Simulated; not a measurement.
# C3H6S, SMILES CCC=S: an atomisation energy

Program: the Python package of the program (0.2.0).

Interactive session:
```pycon
>>> from collections import Counter
>>> import dft as az
>>> def single_point(molecule, charge=0, unpaired=0):
...     calc = (
...         molecule.calculation()
...         .basis(gaussian="def2-TZVP")
...         .functional("b3lyp")
...         .accuracy("medium")
...     )
...     if charge:
...         calc = calc.charge(charge)
...     if unpaired:
...         calc = calc.spin("collinear", total=unpaired)
...     return calc.run().report["free_energy_ev"]
...
>>> mol = (
...     az.Crystal.molecule()
...     .atom("C", (-0.5199, 0.9799, 0.0556))
...     .atom("C", (-0.2195, -0.4052, 0.4238))
...     .atom("C", (0.9246, -0.8787, -0.4089))
...     .atom("S", (0.9001, -2.1334, -1.4871))
...     .atom("H", (-0.8663, 1.0806, -1.0252))
...     .atom("H", (-1.3958, 1.4068, 0.6582))
...     .atom("H", (0.3139, 1.6959, 0.1899))
...     .atom("H", (-1.05, -1.0339, 0.2898))
...     .atom("H", (0.0842, -0.4197, 1.5211))
...     .atom("H", (1.9117, -0.3435, -0.2143))
... )
>>> unpaired = {"C": 2, "S": 2, "H": 1}
>>> counts = Counter(site.symbol for site in mol.cartesian_sites)
>>> atom_energy = {s: single_point(az.Crystal.molecule().atom(s, (0, 0, 0)), 0, unpaired[s]) for s in counts}
>>> whole = single_point(mol, 0, 0)
>>> for s, e in atom_energy.items():
...     print(f"{s:2s} x{counts[s]}  {e:14.5f} eV")
...
C  x3     -1030.20887 eV
S  x1    -10833.73371 eV
H  x6       -13.66431 eV
>>> print(f"C3H6S: {whole:.5f} eV")
C3H6S: -14045.61109 eV
>>> split = sum(counts[s] * e for s, e in atom_energy.items()) - whole
>>> print(f"atomisation energy (no zero-point term): {23.060548 * split:.1f} kcal/mol, {split / sum(counts.values()):.3f} eV an atom")
atomisation energy (no zero-point term): 905.5 kcal/mol, 3.926 eV an atom
```

905.5 kcal/mol from the electronic energies, without the zero-point term.

Reading the output:
- These settings explore the input space; basis and method may be short of convergence.
- The geometry is a force-field or estimated start, not a minimum of this method, and the basis set is short of its limit. All parts are taken at fixed geometry, without zero-point energy.
- b3lyp holds the VWN-RPA fit, as in Gaussian; the form of ORCA and Turbomole is b3lyp5.

Run times: 5 timed runs behind this took 0.05 to 4.5 s of wall time each (median 0.26 s), on one thread of Arm Neoverse V2. The hosts were shared, and the program was a development build.
